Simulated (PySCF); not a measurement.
# C6H6F2: runs on many settings

Which settings matter for C6H6F2 (`C=C/C=C/C=C(F)F`)?

The runs use PySCF 2.14.0, with density-fitted response routines of our own; the level of theory stands in each step. All values are computed, except where a source is named. Atoms are numbered from 0 throughout.

## Step 1: The molecule as given

14 atoms, charge 0, multiplicity 1; geometry from: GFN2-xTB.

Bonds of the start (Å): C0–C1 1.33, C1–C2 1.44, C2–C3 1.34, C3–C4 1.44, C4–C5 1.33, C5–F6 1.33, C5–F7 1.33, C0–H8 1.08, C0–H9 1.08, C1–H10 1.08, C2–H11 1.08, C3–H12 1.08, C4–H13 1.08.

## Step 2: Shielding tensors: wB97X/pcSseg-0

What the job is given:

```
{"job": {"kind": "nmr", "xc": "wB97X", "basis": "pcSseg-0", "pop": false}, "charge": 0, "multiplicity": 1}
C      1.049472     2.884089     0.155398
C      1.009737     1.580266    -0.112250
C      0.027963     0.685760     0.439130
C     -0.013514    -0.629685     0.170152
C     -0.999149    -1.515658     0.725667
C     -1.047055    -2.817765     0.467060
F     -0.212807    -3.483768    -0.324647
F     -1.948566    -3.656023     0.969725
H      0.331830     3.346796     0.812755
H      1.795938     3.530532    -0.271471
H      1.742368     1.139463    -0.775561
H     -0.707163     1.121665     1.103334
H      0.717561    -1.072281    -0.492799
H     -1.747293    -1.113862     1.391366
```

Method: GIAO wB97X/pcSseg-0 NMR shielding, non-relativistic, gas phase.

Started as:

```sh
$ OMP_NUM_THREADS=1 python probes_run.py task.json out
```

One launch serves the whole session: the jobs run in the order shown.

Log:

```text
coarse grid: 12408 points
cycle   1  E = -430.7536126625  dE =  1.526e+00  |g| = 6.996e-01  |ddm| = 3.864e+00
cycle   2  E = -430.7789897420  dE = -2.538e-02  |g| = 7.547e-01  |ddm| = 1.469e+00
cycle   3  E = -430.8849792514  dE = -1.060e-01  |g| = 4.485e-02  |ddm| = 6.571e-01
cycle   4  E = -430.8859452703  dE = -9.660e-04  |g| = 2.342e-02  |ddm| = 1.063e-01
cycle   5  E = -430.8861301896  dE = -1.849e-04  |g| = 8.102e-03  |ddm| = 3.329e-02
cycle   6  E = -430.8861600041  dE = -2.981e-05  |g| = 2.726e-03  |ddm| = 1.641e-02
cycle   7  E = -430.8861646333  dE = -4.629e-06  |g| = 6.791e-04  |ddm| = 7.103e-03
final grid: 122688 points
cycle   8  E = -430.8120444912  dE = -4.465e-05  |g| = 3.545e-03  |ddm| = 2.041e-02
cycle   9  E = -430.8120469274  dE = -2.436e-06  |g| = 2.802e-03  |ddm| = 6.821e-03
cycle  10  E = -430.8120485328  dE = -1.605e-06  |g| = 4.105e-04  |ddm| = 2.917e-03
cycle  11  E = -430.8120486004  dE = -6.765e-08  |g| = 1.974e-04  |ddm| = 9.629e-04
cycle  12  E = -430.8120486104  dE = -1.001e-08  |g| = 4.065e-05  |ddm| = 2.906e-04
cycle  13  E = -430.8120486109  dE = -4.376e-10  |g| = 1.446e-05  |ddm| = 5.627e-05
converged SCF energy = -430.8120486109

GIAO shielding tensors (ppm)
atom      isotropic    diamagn.    paramagn.     s11        s22        s33       span
  0 C       63.906     254.935    -191.029    -51.724     70.675    172.767    224.491
  1 C       47.942     260.085    -212.144    -75.759     54.341    165.244    241.003
  2 C       51.046     261.031    -209.985    -55.229     58.732    149.635    204.864
  3 C       61.760     260.237    -198.477    -48.502     64.217    169.565    218.068
  4 C       98.266     261.487    -163.220     29.124    108.044    157.630    128.506
  5 C       12.576     249.813    -237.237    -74.265     46.197     65.796    140.061
  6 F      267.336     480.303    -212.967    197.205    297.568    307.234    110.029
  7 F      265.702     466.106    -200.404    211.086    271.782    314.236    103.150
  8 H       27.542      30.428      -2.885     24.652     27.004     30.972      6.320
  9 H       27.589      28.288      -0.700     25.027     27.289     30.450      5.424
 10 H       26.682      31.561      -4.879     24.520     25.522     30.004      5.484
 11 H       27.010      34.239      -7.229     24.377     25.499     31.155      6.778
 12 H       26.933      33.770      -6.837     24.061     25.251     31.486      7.426
 13 H       28.189      30.068      -1.879     24.959     28.714     30.895      5.937
```

Wall time 13 s (1 thread of Arm Neoverse N1, shared host); peak memory 0.49 GiB.

The references, computed at this level on geometries of the same kind, shield at (ppm): ¹H TMS 33.42, ¹³C TMS 198.9, ¹⁹F CFCl3 195.7. Their shielding less the atom's gives the shift. The references are single molecules in the gas phase, so shifts against H2O, NH3, PH3, H3PO4 or CFCl3 are not on the usual liquid scales and can be off by tens of ppm.

```
atoms                                  environment  σ (ppm)  δ (ppm)
   C5  fully substituted alkene carbon bonded to F     12.6    186.4
   C1                                    alkene CH     47.9    151.0
   C2                                    alkene CH     51.0    147.9
   C3                                    alkene CH     61.8    137.2
   C0                         terminal =CH2 carbon     63.9    135.0
   C4                                    alkene CH     98.3    100.7
  H10                     hydrogen on an alkene CH    26.68     6.74
  H12                     hydrogen on an alkene CH    26.93     6.49
  H11                     hydrogen on an alkene CH    27.01     6.41
   H8           hydrogen on a terminal =CH2 carbon    27.54     5.88
   H9           hydrogen on a terminal =CH2 carbon    27.59     5.83
  H13                     hydrogen on an alkene CH    28.19     5.23
   F7                             vinylic fluorine    265.7    -70.0
   F6                             vinylic fluorine    267.3    -71.6
```

## Step 3: Spin-spin couplings: X3LYP/6-311G** in cyclohexane

Settings changed since step 2:

```diff
@@ -1,2 +1,2 @@
-{"job": {"kind": "nmr", "xc": "wB97X", "basis": "pcSseg-0", "pop": false}, "charge": 0, "multiplicity": 1}
+{"job": {"kind": "j", "xc": "X3LYP", "basis": "6-311G**", "solvent": "cyclohexane"}, "charge": 0, "multiplicity": 1}
 C      1.049472     2.884089     0.155398
```

Method: X3LYP/6-311G** indirect spin-spin coupling, non-relativistic, IEF-PCM cyclohexane.

Log:

```text
coarse grid: 12408 points
cycle   1  E = -431.6800202187  dE =  1.230e+00  |g| = 8.122e-01  |ddm| = 3.242e+00
cycle   2  E = -431.4507141448  dE =  2.293e-01  |g| = 1.336e+00  |ddm| = 1.429e+00
cycle   3  E = -431.8116687640  dE = -3.610e-01  |g| = 1.342e-01  |ddm| = 9.397e-01
cycle   4  E = -431.8149617957  dE = -3.293e-03  |g| = 7.549e-02  |ddm| = 1.868e-01
cycle   5  E = -431.8162140655  dE = -1.252e-03  |g| = 2.252e-02  |ddm| = 6.739e-02
cycle   6  E = -431.8163272637  dE = -1.132e-04  |g| = 4.279e-03  |ddm| = 1.655e-02
cycle   7  E = -431.8163311799  dE = -3.916e-06  |g| = 1.969e-03  |ddm| = 3.913e-03
final grid: 122688 points
cycle   8  E = -431.8240127300  dE = -3.270e-05  |g| = 5.824e-03  |ddm| = 2.793e-02
cycle   9  E = -431.8240087627  dE =  3.967e-06  |g| = 7.289e-03  |ddm| = 8.652e-03
cycle  10  E = -431.8240199932  dE = -1.123e-05  |g| = 1.082e-03  |ddm| = 5.397e-03
cycle  11  E = -431.8240202346  dE = -2.414e-07  |g| = 2.527e-04  |ddm| = 8.794e-04
cycle  12  E = -431.8240202456  dE = -1.104e-08  |g| = 1.389e-04  |ddm| = 2.591e-04
cycle  13  E = -431.8240202497  dE = -4.019e-09  |g| = 2.076e-05  |ddm| = 1.108e-04
cycle  14  E = -431.8240202498  dE = -9.891e-11  |g| = 7.327e-06  |ddm| = 2.122e-05
converged SCF energy = -431.8240202498

Indirect spin-spin couplings (Hz)
  i      j    bonds     total        FC       PSO       DSO        SD
  0 C    1 C    1     77.637    86.658    -9.165     0.144         -
  0 C    2 C    2      0.704     0.630     0.117    -0.043         -
  0 C    3 C    3      8.080     7.568     0.592    -0.080         -
  0 C    4 C    4     -1.019    -1.029     0.052    -0.042         -
  0 C    5 C    5      1.248     1.334    -0.055    -0.031         -
  0 C    6 F    6      6.839     1.428     0.290    -0.122     5.243
  0 C    7 F    6      6.878     1.738    -0.677    -0.137     5.954
  0 C    8 H    1    150.067   148.966     0.507     0.595         -
  0 C    9 H    1    153.489   152.389     0.546     0.555         -
  0 C   10 H    2      0.346     2.069    -1.181    -0.543         -
  0 C   11 H    3      5.387     5.677    -0.262    -0.029         -
  0 C   12 H    4     -1.248    -1.320     0.341    -0.270         -
  0 C   13 H    5      0.308     0.311     0.123    -0.126         -
  1 C    2 C    1     59.369    62.386    -3.236     0.219         -
  1 C    3 C    2      1.701     1.743    -0.027    -0.014         -
  1 C    4 C    3      8.587     8.498     0.135    -0.047         -
  1 C    5 C    4     -0.878    -0.879     0.028    -0.027         -
  1 C    6 F    5     -4.383    -1.920     0.014    -0.076    -2.402
  1 C    7 F    5     -4.164    -1.297     0.140    -0.163    -2.845
  1 C    8 H    2     -2.186    -0.299    -1.371    -0.516         -
  1 C    9 H    2     -1.345     0.398    -1.210    -0.533         -
  1 C   10 H    1    144.728   143.527     0.332     0.869         -
  1 C   11 H    2      3.076     3.796    -0.450    -0.270         -
  1 C   12 H    3      8.004     8.122    -0.209     0.091         -
  1 C   13 H    4     -0.730    -0.720     0.187    -0.197         -
  2 C    3 C    1     79.636    88.088    -8.666     0.214         -
  2 C    4 C    2      1.982     2.076    -0.094     0.000         -
  2 C    5 C    3      9.451     8.746     0.748    -0.043         -
  2 C    6 F    4      6.903     2.197    -1.971    -0.188     6.864
  2 C    7 F    4     17.061     3.411     4.055    -0.218     9.813
  2 C    8 H    3      9.257     9.377    -0.147     0.026         -
  2 C    9 H    3     13.035    13.184     0.335    -0.484         -
  2 C   10 H    2      3.772     4.463    -0.427    -0.263         -
  2 C   11 H    1    144.721   143.441     0.332     0.948         -
  2 C   12 H    2     -0.579     1.071    -1.294    -0.355         -
  2 C   13 H    3      5.315     5.613    -0.371     0.074         -
  3 C    4 C    1     63.867    66.710    -3.100     0.257         -
  3 C    5 C    2      0.547     0.434     0.075     0.038         -
  3 C    6 F    3     -6.711    -0.425    -1.127     0.069    -5.227
  3 C    7 F    3     -2.512     2.680     0.408    -0.321    -5.280
  3 C    8 H    4     -1.481    -1.573     0.340    -0.247         -
  3 C    9 H    4     -0.510    -0.539     0.327    -0.299         -
  3 C   10 H    3      5.122     5.358    -0.315     0.079         -
  3 C   11 H    2     -0.095     1.553    -1.288    -0.360         -
  3 C   12 H    1    147.743   146.437     0.293     1.013         -
  3 C   13 H    2     -0.944    -0.319    -0.387    -0.238         -
  4 C    5 C    1    125.978   132.416    -6.788     0.349         -
  4 C    6 F    2     11.940    22.753   -20.712    -0.225    10.124
  4 C    7 F    2     22.487    30.150   -18.298    -0.217    10.852
  4 C    8 H    5      1.151     1.152     0.080    -0.081         -
  4 C    9 H    5      1.453     1.478     0.168    -0.193         -
  4 C   10 H    4     -0.850    -0.851     0.181    -0.180         -
  4 C   11 H    3      8.458     8.567    -0.251     0.142         -
  4 C   12 H    2      2.345     2.892    -0.384    -0.163         -
  4 C   13 H    1    154.293   152.584     0.643     1.065         -
  5 C    6 F    1   -377.959  -341.768   -29.486     1.086    -7.791
  5 C    7 F    1   -372.958  -336.574   -28.806     1.062    -8.640
  5 C    8 H    6     -1.029    -1.022     0.084    -0.091         -
  5 C    9 H    6     -1.024    -0.981     0.087    -0.130         -
  5 C   10 H    5      0.454     0.443     0.080    -0.068         -
  5 C   11 H    4     -1.186    -1.325     0.279    -0.140         -
  5 C   12 H    3      4.500     4.671    -0.359     0.189         -
  5 C   13 H    2      0.864     2.076    -1.134    -0.078         -
  6 F    7 F    2   -117.178   -27.132  -103.365    -0.846    14.164
  6 F    8 H    7     -1.475    -1.217     0.415    -0.479    -0.194
  6 F    9 H    7     -1.313    -1.294     0.372    -0.431     0.041
  6 F   10 H    6      0.389     0.651    -0.054    -0.008    -0.200
  6 F   11 H    5     -1.335    -0.540     0.427    -0.930    -0.291
  6 F   12 H    4      2.623     2.352    -0.554     1.227    -0.403
  6 F   13 H    3     15.131    20.523    -3.456    -2.319     0.384
  7 F    8 H    7     -1.617    -1.349     0.193    -0.397    -0.064
  7 F    9 H    7     -1.662    -1.322     0.306    -0.550    -0.097
  7 F   10 H    6      0.360     0.575     0.663    -0.633    -0.244
  7 F   11 H    5     -1.057    -1.580     1.119    -0.566    -0.030
  7 F   12 H    4     -1.265     0.421    -0.165    -1.331    -0.190
  7 F   13 H    3     -0.308     2.988    -2.192    -0.104    -0.999
  8 H    9 H    2     -1.121    -0.863     3.326    -3.584         -
  8 H   10 H    3     13.873    14.860     2.338    -3.325         -
  8 H   11 H    4     -0.795    -1.007    -1.184     1.395         -
  8 H   12 H    5      0.835     1.023     0.972    -1.161         -
  8 H   13 H    6     -0.237    -0.249     0.041    -0.029         -
  9 H   10 H    3      9.499     9.912     0.287    -0.700         -
  9 H   11 H    4     -1.373    -0.995     1.338    -1.716         -
  9 H   12 H    5      0.907     1.031     0.678    -0.803         -
  9 H   13 H    6     -0.399    -0.276     0.630    -0.752         -
 10 H   11 H    3      8.623     9.253     2.350    -2.980         -
 10 H   12 H    4     -0.509    -0.812    -1.392     1.695         -
 11 H   12 H    3     12.593    13.462     2.178    -3.047         -
 11 H   13 H    4     -0.434    -0.726    -1.372     1.663         -
 12 H   13 H    3      9.320     9.863     2.277    -2.820         -
```

Wall time 59 s (1 thread of Arm Neoverse N1, shared host); peak memory 0.88 GiB.

The basis is not made for couplings: without tight functions at the nuclei these values are rough.

Beyond four bonds or across contacts, the largest of 1 Hz or more: C0–F7 6.9 Hz, C0–F6 6.8 Hz, C1–F6 -4.4 Hz, C1–F7 -4.2 Hz.

A choice of the couplings up to four bonds, sorted by the number of bonds; isotopes 13C, 19F, 1H:

```csv
pair,bonds,J (Hz),Fermi contact (Hz),dihedral (°)
C5–F6,1,-378.0,-341.8,–
C5–F7,1,-373.0,-336.6,–
C4–H13,1,154.3,152.6,–
C0–H9,1,153.5,152.4,–
C0–H8,1,150.1,149.0,–
C3–H12,1,147.7,146.4,–
C1–H10,1,144.7,143.5,–
C2–H11,1,144.7,143.4,–
C4–C5,1,126.0,132.4,–
F6–F7,2,-117.2,-27.1,–
C4–F7,2,22.5,30.1,–
C4–F6,2,11.9,22.8,–
C2–H10,2,3.8,4.5,–
C1–H11,2,3.1,3.8,–
C4–H12,2,2.3,2.9,–
C1–H8,2,-2.2,-0.3,–
C2–C4,2,2.0,2.1,–
C1–C3,2,1.7,1.7,–
F6–H13,3,15.1,20.5,-180
H8–H10,3,13.9,14.9,-180
C2–H9,3,13.0,13.2,180
H11–H12,3,12.6,13.5,180
H9–H10,3,9.5,9.9,0
C2–C5,3,9.5,8.7,-180
H12–H13,3,9.3,9.9,-180
C2–H8,3,9.3,9.4,0
H10–H11,3,8.6,9.3,180
C2–F7,4,17.1,3.4,–
C2–F6,4,6.9,2.2,–
F6–H12,4,2.6,2.4,–
C3–H8,4,-1.5,-1.6,–
H9–H11,4,-1.4,-1.0,–
F7–H12,4,-1.3,0.4,–
C0–H12,4,-1.2,-1.3,–
C5–H11,4,-1.2,-1.3,–
C0–C4,4,-1.0,-1.0,–
```

The spin-dipole term was solved for some atoms only; pairs without it lack that part.

Shifts (wB97X/pcSseg-0, unscaled) and these couplings together give the proton spectrum at 400 MHz below.


[end of part 1 of 2]
